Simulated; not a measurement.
**A two-dimensional sheet of BAsH₂ of the chair type: a line through an energy map**

One line of a two-coordinate grid on a two-dimensional sheet of BAsH₂ of the chair type (4 atoms in the cell): lattice constant a of the sheet (both vectors scaled alike) is varied, at thickness: height of H3 above H4, all heights scaled alike = 3.213 Å.

Computed with an electronic-structure code (DFT PBE+D3(BJ), scalar-relativistic, plane waves, PAW, unless a step's input says otherwise).

17 further runs of the same task are left out: 17 set aside as unsound or not needed.

**1. The starting structure**

The structure is trigonal, space group P3m1 (No. 156). Conventional cell: a = 3.127 Å, b = 3.127 Å, c = 32.000 Å, α = 90.00°, β = 90.00°, γ = 120.00°. As (site symmetry 3m) has 1 H at 1.47 Å as nearest neighbours. H (site symmetry 3m) is surrounded by 1 B at 1.16 Å. H (site symmetry 3m) has 1 As at 1.47 Å as nearest neighbours.

Coordinates:

```xyz
4
Lattice="3.1270 0.0000 0.0000 -1.5635 2.7081 0.0000 0.0000 0.0000 32.0000" Properties=species:S:1:pos:R:3 pbc="T T T"
B     0.0000    1.8054   16.2748
As    1.5635    0.9027   15.6988
H     0.0000    1.8054   17.4392
H     1.5635    0.9027   14.2262
```

This is the geometry of the first run shown, built on a cell relaxed beforehand with the same method.

**2. Plan of the line**

Atoms count from 1 in the order of the input.

The lattice constant and the thickness of a sheet are varied, nothing relaxed.

First coordinate, lattice constant a of the sheet (both vectors scaled alike): 7 values from 3.127 to 3.671 Å. Second coordinate, thickness: height of H3 above H4, all heights scaled alike: 7 values from 2.982 to 3.674 Å.

Nothing else is relaxed. Points are written as (first, second).

**3. The run at (3.127 Å, 3.213 Å)**

The sheet is isolated along c: the input cuts the Coulomb interaction between periodic copies.

input.yaml reads:

```yaml
crystal:
  lattice:
    - [3.127, 0.0, 0.0]
    - [-1.5635, 2.7080614376, 0.0]
    - [0.0, 0.0, 32.0]
  atoms:
    - { symbol: B, position: [0.3333333333, 0.6666666667, 0.5085873387] }
    - { symbol: As, position: [0.6666666667, 0.3333333333, 0.4905867429] }
    - { symbol: H, position: [0.3333333333, 0.6666666667, 0.5449750941] }
    - { symbol: H, position: [0.6666666667, 0.3333333333, 0.4445688441] }
  periodic: [true, true, false]
basis:
  ecutwfc: 420
kpoints:
  mp_grid: { grid: [9, 9, 1] }
hamiltonian:
  xc: pbe
  dispersion: d3bj
scf:
  occupations: { method: gaussian, width: 0.02 }
output:
  forces: true
  stress: true
  eigenvalues: true
```

On the command line:

```console
$ dft run input.yaml --threads 1 --pin off --max-ram 3072MiB --backend cpu --events-out ev --progress --plain --runs-dir out
```

What it wrote:

```text
Warning: RAYON_NUM_THREADS=1 ignored (pool sized by the plan → 1); use --threads N
Engine: dft, aarch64-unknown-linux-gnu
Pseudopotentials: kind: paw
Pseudopotential: B, paw, valence charge 3, recommended cutoff 420 eV (normal), B.paw
Pseudopotential: As, paw, valence charge 15, recommended cutoff 420 eV (normal), As.paw
Pseudopotential: H, paw, valence charge 1, recommended cutoff 420 eV (normal), H.paw
Functional definition: PBE
  parameter kappa = 0.804
  parameter beta = 0.06672455060314922
  exchange = pbe_x(kappa = kappa, mu = beta*pi^2/3)
  correlation = pbe_c(beta = beta)
Crystal: 4 atoms, lattice volume = 270.979 Å³
Basis set: ecut = 420 eV, 5279 PW (Γ), exchange–correlation on 48×48×432 points (8 copies of the dense FFT grid, shifted against one another)
Bands: 14, of which v1, the nominal top of the filled ones, is band 10 counted from 1 (9 counted from 0)
Symmetry: 6 space group operations
Space group: P3m1 (ITA 156), of the structure as read, at distance tolerance 6.5e-5 Å
k-points: 12 of 81 (time reversal used)
Non-local potential: B, projectors of the file, l = 0: 2, l = 1: 2, l = 2: 1
Non-local potential: As, projectors of the file, l = 0: 2, l = 1: 2, l = 2: 3, l = 3: 1
Non-local potential: H, projectors of the file, l = 0: 2, l = 1: 1
PAW form: soft (Blöchl's): semilocal exchange-correlation on the pseudo side does not see the compensation charge
PAW one-centre angular grid: B, 110 points (default); XC on 64 Gauss nodes
PAW one-centre angular grid: As, 590 points (default); XC on 64 Gauss nodes
PAW one-centre angular grid: H, 110 points (default); XC on 64 Gauss nodes
Initial density: superposition of atomic densities (neutral atoms: chi_scale 0, normalization atom), corrected by the library's trained network
Initial wavefunctions: pseudopotential atomic-orbital guess
Functional: x = pbe(κ = 0.804, μ = 0.2195149727645171), c = pbe(β = 0.06672455060314922)
SCF iter   1: F=—  HF=-5043.683453 eV  |F-HF|=—  |Δ(HF+E_count)|=         —  Δρ=2.12e-3  dr2=1.27e-1  ethr=1.77e-3  ⟨swp⟩=11.6  Hψ=1514  notcnv=0
preconditioner: auto → none  [insulator: Δε(μ)=3.520 eV  Ē_g=11.924 eV  σ=0.020 eV  W_gap=1.00  n_scr=16 (ndim 8)  ℏωp=7.1 eV  f_vac=0.812  D(μ)=0.00/eV (n_scr^D=0)  ε∞_Penn≈1.4]
SCF iter   2: F=—  HF=-5043.697721 eV  |F-HF|=—  |Δ(HF+E_count)|=   1.43e-2  Δρ=3.51e-3  dr2=2.20e-1  ethr=6.33e-4  ⟨swp⟩=5.3  Hψ=537  notcnv=0
SCF iter   3: F=—  HF=-5043.657318 eV  |F-HF|=—  |Δ(HF+E_count)|=   4.04e-2  Δρ=1.04e-3  dr2=6.61e-3  ethr=6.33e-4  ⟨swp⟩=4.0  Hψ=483  notcnv=0  defer=1
SCF iter   4: F=—  HF=-5043.657354 eV  |F-HF|=—  |Δ(HF+E_count)|=   3.67e-5  Δρ=2.47e-4  dr2=1.95e-4  ethr=3.31e-5  ⟨swp⟩=5.2  Hψ=487  notcnv=0
SCF iter   5: F=—  HF=-5043.657415 eV  |F-HF|=—  |Δ(HF+E_count)|=   6.02e-5  Δρ=7.76e-5  dr2=1.51e-5  ethr=9.75e-7  ⟨swp⟩=3.2  Hψ=412  notcnv=0
SCF iter   6: F=—  HF=-5043.657461 eV  |F-HF|=—  |Δ(HF+E_count)|=   4.65e-5  Δρ=2.29e-5  dr2=1.34e-6  ethr=7.53e-8  ⟨swp⟩=3.9  Hψ=367  notcnv=0
iter 7 met the thresholds in force, and the SCF goes on: an eigenvalue changes by 13.37 meV, over its tolerance of 10.00 meV (output.eigenvalues, Limitations)
SCF iter   7: F=-5043.657466 eV  HF=-5043.657466 eV  |F-HF|=3.42e-7  |Δ(HF+E_count)|=   4.89e-6  Δρ=5.96e-6  dr2=7.34e-8  ethr=5.00e-10  ⟨swp⟩=10.8  Hψ=1215  notcnv=0
SCF iter   8: F=-5043.657466 eV  HF=-5043.657466 eV  |F-HF|=3.58e-9  |Δ(HF+E_count)|=   3.60e-7  Δρ=1.17e-6  dr2=2.93e-9  ethr=3.67e-10  ⟨swp⟩=7.3  Hψ=871  notcnv=0
SCF 1 converged in 8 iterations: F = -5043.657466 eV  dr2 = 2.93e-9
SCF converged after 8 iterations
an eigenvalue changed by more than its tolerance at an iteration that met the thresholds in force, so the SCF went on 1 time: the last check found none over its tolerance
Free energy (F): -5043.657466 eV
Harris-Foulkes:  -5043.657466 eV  (|F-HF|=3.58e-9)
Internal energy: -5043.657466 eV  (E = F + TS)
E sigma→0 (E₀):  -5043.657466 eV
Fermi energy:    -2.876481 eV
--- Per-component energies (eV) ---
  E_band       = -504.971392
  E_kinetic    = 188.988125
  E_local      = -32483.795929  (includes V_loc(G=0)·N_el)
  E_nonlocal   = -653.842463
  E_hartree    = 16181.140796
  E_xc         = -132.446182
  E_vxc        = -144.669868  (∫ρ·V_xc dr)
  E_paw        = -1916.411311  (= ΣΔE_a)
  E_vpaw       = 226.067969  (= ΣTr[D̂ρ^β])
  E_aug_tail   = -0.002544  (compensation charges beyond the density's cutoff)
  E_ewald      = 13773.159163
  E_disp       = -0.447121  (pairwise vdW)
  E_smearing   = -0.000000  (= −TS)
  E_closure    = -0.000000  (closes the sum)
  Σ components = -5043.657466   (vs F -5043.657466, Δ=0.00e0)
--- Forces (eV/Å), atoms counted from 1 ---
  atom   1  B      0.00000000    -0.00000000     0.53575370
  atom   2  As     0.00000000    -0.00000000    -0.48729264
  atom   3  H      0.00000000     0.00000000     1.00927672
  atom   4  H      0.00000000    -0.00000000    -1.05770512
  max |Σ_I F_I| component: 3.27e-5 eV/Å
--- 2D stress c σ (N/m, compression-positive) ---
       14.318144       0.000000       0.000000
       -0.000000      14.318144       0.000000
        0.000000       0.000000       0.000000
  P = ½ c Tr σ = 14.3181 N/m
--- Band table (eV; the first three rows and the last of 12) ---
  k-point 0: bands = ["-39.8104", "-39.7425", "-39.7425", "-39.6906", "-39.6906", "-19.4877", "-12.5467", "-7.7031", "-4.3630", "-4.3630", "-1.3900 (-1.3900°)", "-0.3549", "-0.0352", "0.5352"]
  k-point 1: bands = ["-39.8085", "-39.7435", "-39.7424", "-39.6907", "-39.6875", "-19.2781", "-12.3863", "-7.6513", "-5.6949", "-4.8546", "-1.1802 (-1.1802°)", "-0.1045", "0.1418", "0.7136"]
  k-point 2: bands = ["-39.8039", "-39.7461", "-39.7423", "-39.6909", "-39.6795", "-18.6607", "-11.9645", "-8.1733", "-7.4719", "-5.7804", "-0.8078 (-0.8078°)", "0.0304 (0.0304°)", "0.6963", "0.9256"]
  k-point 11: bands = ["-39.7920", "-39.7480", "-39.7475", "-39.6786", "-39.6725", "-15.7840", "-12.7557", "-10.4996", "-9.0651", "-8.1203", "0.0689", "0.9205", "2.2593", "4.5066"]
  ° read free of the cell's end (the report's vacuum.weakly_bound_levels)
```

Wall time 12 s (1 thread of Arm Neoverse N1, shared host); peak memory 0.4 GiB.

Read from this run: gap on the mesh 2.97 eV; ionisation potential 4.84 eV (top face), 3.88 eV (bottom face); electron affinity 1.87 eV (top face), 0.91 eV (bottom face).

**4. Grid point (3.399 Å, 3.213 Å)**

Changes to input.yaml since step 3:

```diff
@@ -2,4 +2,4 @@
   lattice:
-    - [3.127, 0.0, 0.0]
-    - [-1.5635, 2.7080614376, 0.0]
+    - [3.399, 0.0, 0.0]
+    - [-1.6995, 2.9436203475, 0.0]
     - [0.0, 0.0, 32.0]
```

On the command line:

```console
$ dft run input.yaml --threads 1 --pin off --max-ram 3072MiB --backend cpu --events-out ev --progress --plain --runs-dir out
```

What it wrote:

```text
Warning: RAYON_NUM_THREADS=1 ignored (pool sized by the plan → 1); use --threads N
Engine: dft, aarch64-unknown-linux-gnu
Pseudopotentials: kind: paw
Pseudopotential: B, paw, valence charge 3, recommended cutoff 420 eV (normal), B.paw
Pseudopotential: As, paw, valence charge 15, recommended cutoff 420 eV (normal), As.paw
Pseudopotential: H, paw, valence charge 1, recommended cutoff 420 eV (normal), H.paw
Functional definition: PBE
  parameter kappa = 0.804
  parameter beta = 0.06672455060314922
  exchange = pbe_x(kappa = kappa, mu = beta*pi^2/3)
  correlation = pbe_c(beta = beta)
Crystal: 4 atoms, lattice volume = 320.172 Å³
Basis set: ecut = 420 eV, 6287 PW (Γ), exchange–correlation on 48×48×432 points (8 copies of the dense FFT grid, shifted against one another)
Bands: 14, of which v1, the nominal top of the filled ones, is band 10 counted from 1 (9 counted from 0)
Symmetry: 6 space group operations
Space group: P3m1 (ITA 156), of the structure as read, at distance tolerance 6.8e-5 Å
k-points: 12 of 81 (time reversal used)
Non-local potential: B, projectors of the file, l = 0: 2, l = 1: 2, l = 2: 1
Non-local potential: As, projectors of the file, l = 0: 2, l = 1: 2, l = 2: 3, l = 3: 1
Non-local potential: H, projectors of the file, l = 0: 2, l = 1: 1
PAW form: soft (Blöchl's): semilocal exchange-correlation on the pseudo side does not see the compensation charge
PAW one-centre angular grid: B, 110 points (default); XC on 64 Gauss nodes
PAW one-centre angular grid: As, 590 points (default); XC on 64 Gauss nodes
PAW one-centre angular grid: H, 110 points (default); XC on 64 Gauss nodes
Initial density: superposition of atomic densities (neutral atoms: chi_scale 0, normalization atom), corrected by the library's trained network
Initial wavefunctions: pseudopotential atomic-orbital guess
Functional: x = pbe(κ = 0.804, μ = 0.2195149727645171), c = pbe(β = 0.06672455060314922)
SCF iter   1: F=—  HF=-5044.267219 eV  |F-HF|=—  |Δ(HF+E_count)|=         —  Δρ=1.50e-3  dr2=7.04e-2  ethr=1.77e-3  ⟨swp⟩=10.1  Hψ=1382  notcnv=0
preconditioner: auto → none  [insulator: Δε(μ)=3.505 eV  Ē_g=11.125 eV  σ=0.020 eV  W_gap=1.00  n_scr=16 (ndim 8)  ℏωp=6.6 eV  f_vac=0.815  D(μ)=0.00/eV (n_scr^D=0)  ε∞_Penn≈1.3]
SCF iter   2: F=—  HF=-5044.272791 eV  |F-HF|=—  |Δ(HF+E_count)|=   5.57e-3  Δρ=2.29e-3  dr2=9.64e-2  ethr=3.52e-4  ⟨swp⟩=4.8  Hψ=468  notcnv=0
SCF iter   3: F=—  HF=-5044.253807 eV  |F-HF|=—  |Δ(HF+E_count)|=   1.90e-2  Δρ=6.48e-4  dr2=2.14e-3  ethr=3.52e-4  ⟨swp⟩=3.5  Hψ=453  notcnv=0
SCF iter   4: F=—  HF=-5044.254381 eV  |F-HF|=—  |Δ(HF+E_count)|=   5.73e-4  Δρ=1.70e-4  dr2=1.36e-4  ethr=1.07e-5  ⟨swp⟩=5.1  Hψ=472  notcnv=0
SCF iter   5: F=—  HF=-5044.254350 eV  |F-HF|=—  |Δ(HF+E_count)|=   3.05e-5  Δρ=6.06e-5  dr2=1.10e-5  ethr=6.81e-7  ⟨swp⟩=2.7  Hψ=342  notcnv=0
SCF iter   6: F=—  HF=-5044.254371 eV  |F-HF|=—  |Δ(HF+E_count)|=   2.08e-5  Δρ=1.91e-5  dr2=1.99e-6  ethr=5.49e-8  ⟨swp⟩=3.3  Hψ=355  notcnv=0
SCF iter   7: F=-5044.254372 eV  HF=-5044.254372 eV  |F-HF|=1.59e-7  |Δ(HF+E_count)|=   8.06e-7  Δρ=5.12e-6  dr2=8.41e-8  ethr=5.00e-10  ⟨swp⟩=10.9  Hψ=1139  notcnv=0
SCF 1 converged in 7 iterations: F = -5044.254372 eV  dr2 = 8.41e-8
SCF converged after 7 iterations
Free energy (F): -5044.254372 eV
Harris-Foulkes:  -5044.254372 eV  (|F-HF|=1.59e-7)
Internal energy: -5044.254372 eV  (E = F + TS)
E sigma→0 (E₀):  -5044.254372 eV
Fermi energy:    -3.275255 eV
--- Per-component energies (eV) ---
  E_band       = -504.416472
  E_kinetic    = 180.493925
  E_local      = -27884.287177  (includes V_loc(G=0)·N_el)
  E_nonlocal   = -654.325646
  E_hartree    = 13884.385149
  E_xc         = -129.348086
  E_vxc        = -140.612637  (∫ρ·V_xc dr)
  E_paw        = -1916.486316  (= ΣΔE_a)
  E_vpaw       = 225.555036  (= ΣTr[D̂ρ^β])
  E_aug_tail   = -0.002551  (compensation charges beyond the density's cutoff)
  E_ewald      = 11475.692078
  E_disp       = -0.375749  (pairwise vdW)
  E_smearing   = -0.000000  (= −TS)
  E_closure    = -0.000000  (closes the sum)
  Σ components = -5044.254372   (vs F -5044.254372, Δ=0.00e0)
--- Forces (eV/Å), atoms counted from 1 ---
  atom   1  B     -0.00000000    -0.00000000    -0.68213004
  atom   2  As     0.00000000    -0.00000000     0.67208247
  atom   3  H      0.00000000     0.00000000     1.01250779
  atom   4  H     -0.00000000    -0.00000000    -1.00263766
  max |Σ_I F_I| component: 1.77e-4 eV/Å
--- 2D stress c σ (N/m, compression-positive) ---
        0.198469      -0.000000       0.000000
       -0.000000       0.198469       0.000000
        0.000000       0.000000       0.000000
  P = ½ c Tr σ = 0.1985 N/m
--- Band table (eV; the first three rows and the last of 12) ---
  k-point 0: bands = ["-39.9950", "-39.9351", "-39.9351", "-39.8872", "-39.8872", "-18.3219", "-11.9514", "-7.4314", "-5.0098", "-5.0098", "-1.2511 (-1.2511°)", "-1.1790 (-1.1790°)", "-0.2179", "-0.0237"]
  k-point 1: bands = ["-39.9943", "-39.9355", "-39.9352", "-39.8872", "-39.8859", "-18.1578", "-11.8526", "-7.4443", "-6.1652", "-5.3728", "-1.1221 (-1.1221°)", "-0.6743 (-0.6743°)", "-0.0157", "0.1161"]
  k-point 2: bands = ["-39.9925", "-39.9366", "-39.9354", "-39.8871", "-39.8825", "-17.6813", "-11.6346", "-8.2104", "-7.3427", "-6.0809", "-1.2929 (-1.2929°)", "-0.4435 (-0.4435°)", "0.5835", "0.6434"]
  k-point 11: bands = ["-39.9881", "-39.9377", "-39.9376", "-39.8820", "-39.8792", "-15.7257", "-12.4453", "-9.6078", "-9.0080", "-7.9491", "0.0973", "0.5586", "1.9756", "3.6515"]
  ° read free of the cell's end (the report's vacuum.weakly_bound_levels)
```

It took 10 s on 1 thread of Arm Neoverse N1, shared host; peak memory 0.41 GiB.

This gives gap on the mesh 3.47 eV; ionisation potential 5.48 eV (top face), 4.53 eV (bottom face); electron affinity 2.02 eV (top face), 1.07 eV (bottom face).

**5. Point (3.490 Å, 3.213 Å)**

Changes to input.yaml since step 4:

```diff
@@ -2,4 +2,4 @@
   lattice:
-    - [3.399, 0.0, 0.0]
-    - [-1.6995, 2.9436203475, 0.0]
+    - [3.49, 0.0, 0.0]
+    - [-1.745, 3.0224286592, 0.0]
     - [0.0, 0.0, 32.0]
```

On the command line:

```console
$ dft run input.yaml --threads 1 --pin off --max-ram 3072MiB --backend cpu --events-out ev --progress --plain --runs-dir out
```

What it wrote:

```text
Warning: RAYON_NUM_THREADS=1 ignored (pool sized by the plan → 1); use --threads N
Engine: dft, aarch64-unknown-linux-gnu
Pseudopotentials: kind: paw
Pseudopotential: B, paw, valence charge 3, recommended cutoff 420 eV (normal), B.paw
Pseudopotential: As, paw, valence charge 15, recommended cutoff 420 eV (normal), As.paw
Pseudopotential: H, paw, valence charge 1, recommended cutoff 420 eV (normal), H.paw
Functional definition: PBE
  parameter kappa = 0.804
  parameter beta = 0.06672455060314922
  exchange = pbe_x(kappa = kappa, mu = beta*pi^2/3)
  correlation = pbe_c(beta = beta)
Crystal: 4 atoms, lattice volume = 337.545 Å³
Basis set: ecut = 420 eV, 6593 PW (Γ), exchange–correlation on 48×48×432 points (8 copies of the dense FFT grid, shifted against one another)
Bands: 14, of which v1, the nominal top of the filled ones, is band 10 counted from 1 (9 counted from 0)
Symmetry: 6 space group operations
Space group: P3m1 (ITA 156), of the structure as read, at distance tolerance 7.0e-5 Å
k-points: 12 of 81 (time reversal used)
Non-local potential: B, projectors of the file, l = 0: 2, l = 1: 2, l = 2: 1
Non-local potential: As, projectors of the file, l = 0: 2, l = 1: 2, l = 2: 3, l = 3: 1
Non-local potential: H, projectors of the file, l = 0: 2, l = 1: 1
PAW form: soft (Blöchl's): semilocal exchange-correlation on the pseudo side does not see the compensation charge
PAW one-centre angular grid: B, 110 points (default); XC on 64 Gauss nodes
PAW one-centre angular grid: As, 590 points (default); XC on 64 Gauss nodes
PAW one-centre angular grid: H, 110 points (default); XC on 64 Gauss nodes
Initial density: superposition of atomic densities (neutral atoms: chi_scale 0, normalization atom), corrected by the library's trained network
Initial wavefunctions: pseudopotential atomic-orbital guess
Functional: x = pbe(κ = 0.804, μ = 0.2195149727645171), c = pbe(β = 0.06672455060314922)
SCF iter   1: F=—  HF=-5044.224529 eV  |F-HF|=—  |Δ(HF+E_count)|=         —  Δρ=1.42e-3  dr2=6.18e-2  ethr=1.77e-3  ⟨swp⟩=9.8  Hψ=1351  notcnv=0
preconditioner: auto → none  [insulator: Δε(μ)=3.341 eV  Ē_g=10.873 eV  σ=0.020 eV  W_gap=1.00  n_scr=16 (ndim 8)  ℏωp=6.4 eV  f_vac=0.816  D(μ)=0.00/eV (n_scr^D=0)  ε∞_Penn≈1.3]
SCF iter   2: F=—  HF=-5044.229261 eV  |F-HF|=—  |Δ(HF+E_count)|=   4.73e-3  Δρ=2.05e-3  dr2=7.90e-2  ethr=3.09e-4  ⟨swp⟩=4.8  Hψ=472  notcnv=0
SCF iter   3: F=—  HF=-5044.213411 eV  |F-HF|=—  |Δ(HF+E_count)|=   1.59e-2  Δρ=5.85e-4  dr2=1.92e-3  ethr=3.09e-4  ⟨swp⟩=3.6  Hψ=455  notcnv=0
SCF iter   4: F=—  HF=-5044.214155 eV  |F-HF|=—  |Δ(HF+E_count)|=   7.44e-4  Δρ=1.76e-4  dr2=1.81e-4  ethr=9.59e-6  ⟨swp⟩=4.9  Hψ=455  notcnv=0
SCF iter   5: F=—  HF=-5044.214109 eV  |F-HF|=—  |Δ(HF+E_count)|=   4.59e-5  Δρ=7.42e-5  dr2=2.13e-5  ethr=9.03e-7  ⟨swp⟩=2.6  Hψ=336  notcnv=0
SCF iter   6: F=—  HF=-5044.214144 eV  |F-HF|=—  |Δ(HF+E_count)|=   3.44e-5  Δρ=3.69e-5  dr2=8.95e-6  ethr=1.06e-7  ⟨swp⟩=2.7  Hψ=363  notcnv=0
SCF iter   7: F=—  HF=-5044.214142 eV  |F-HF|=—  |Δ(HF+E_count)|=   2.14e-6  Δρ=1.02e-5  dr2=7.93e-7  ethr=4.48e-8  ⟨swp⟩=2.7  Hψ=289  notcnv=0
SCF iter   8: F=-5044.214141 eV  HF=-5044.214141 eV  |F-HF|=1.89e-9  |Δ(HF+E_count)|=   8.56e-8  Δρ=1.54e-6  dr2=1.05e-8  ethr=5.00e-10  ⟨swp⟩=8.8  Hψ=1068  notcnv=0
SCF 1 converged in 8 iterations: F = -5044.214141 eV  dr2 = 1.05e-8
SCF converged after 8 iterations
Free energy (F): -5044.214141 eV
Harris-Foulkes:  -5044.214141 eV  (|F-HF|=1.89e-9)
Internal energy: -5044.214141 eV  (E = F + TS)
E sigma→0 (E₀):  -5044.214141 eV
Fermi energy:    -3.495207 eV
--- Per-component energies (eV) ---
  E_band       = -504.104983
  E_kinetic    = 178.224375
  E_local      = -26586.796233  (includes V_loc(G=0)·N_el)
  E_nonlocal   = -654.424214
  E_hartree    = 13236.426959
  E_xc         = -128.490713
  E_vxc        = -139.479320  (∫ρ·V_xc dr)
  E_paw        = -1916.451042  (= ΣΔE_a)
  E_vpaw       = 225.515762  (= ΣTr[D̂ρ^β])
  E_aug_tail   = -0.002568  (compensation charges beyond the density's cutoff)
  E_ewald      = 10827.654688
  E_disp       = -0.355394  (pairwise vdW)
  E_smearing   = -0.000000  (= −TS)
  E_closure    = -0.000000  (closes the sum)
  Σ components = -5044.214141   (vs F -5044.214141, Δ=0.00e0)
--- Forces (eV/Å), atoms counted from 1 ---
  atom   1  B     -0.00000000    -0.00000000    -0.87909465
  atom   2  As     0.00000000    -0.00000000     0.87416666
  atom   3  H      0.00000000     0.00000000     0.99409822
  atom   4  H     -0.00000000    -0.00000000    -0.98911187
  max |Σ_I F_I| component: 5.84e-5 eV/Å
--- 2D stress c σ (N/m, compression-positive) ---
       -2.429630      -0.000000       0.000000
       -0.000000      -2.429630      -0.000000
        0.000000       0.000000       0.000000
  P = ½ c Tr σ = -2.4296 N/m
--- Band table (eV; the first three rows and the last of 12) ---
  k-point 0: bands = ["-40.0420", "-39.9853", "-39.9853", "-39.9406", "-39.9406", "-17.9900", "-11.7998", "-7.3858", "-5.1521", "-5.1521", "-1.8384 (-1.8384°)", "-1.1760 (-1.1761°)", "-0.1964", "-0.0410"]
  k-point 1: bands = ["-40.0415", "-39.9856", "-39.9853", "-39.9406", "-39.9396", "-17.8396", "-11.7195", "-7.4209", "-6.2544", "-5.4810", "-1.2647 (-1.2647°)", "-0.9921 (-0.9921°)", "-0.0229", "0.0151"]
  k-point 2: bands = ["-40.0402", "-39.9864", "-39.9855", "-39.9405", "-39.9372", "-17.4053", "-11.5595", "-8.1970", "-7.3077", "-6.1296", "-1.5200 (-1.5200°)", "-0.5321 (-0.5321°)", "0.5271", "0.6068"]
  k-point 11: bands = ["-40.0371", "-39.9872", "-39.9870", "-39.9367", "-39.9347", "-15.6932", "-12.3438", "-9.3388", "-8.9727", "-7.8872", "0.1027", "0.4628", "1.8919", "3.0137"]
  ° read free of the cell's end (the report's vacuum.weakly_bound_levels)
```

Wall time 12 s (1 thread of Arm Neoverse N1, shared host); peak memory 0.42 GiB.

Read from this run: gap on the mesh 3.31 eV; ionisation potential 5.61 eV (top face), 4.69 eV (bottom face); electron affinity 2.30 eV (top face), 1.38 eV (bottom face).

(Part 1 of 2 ends here.)
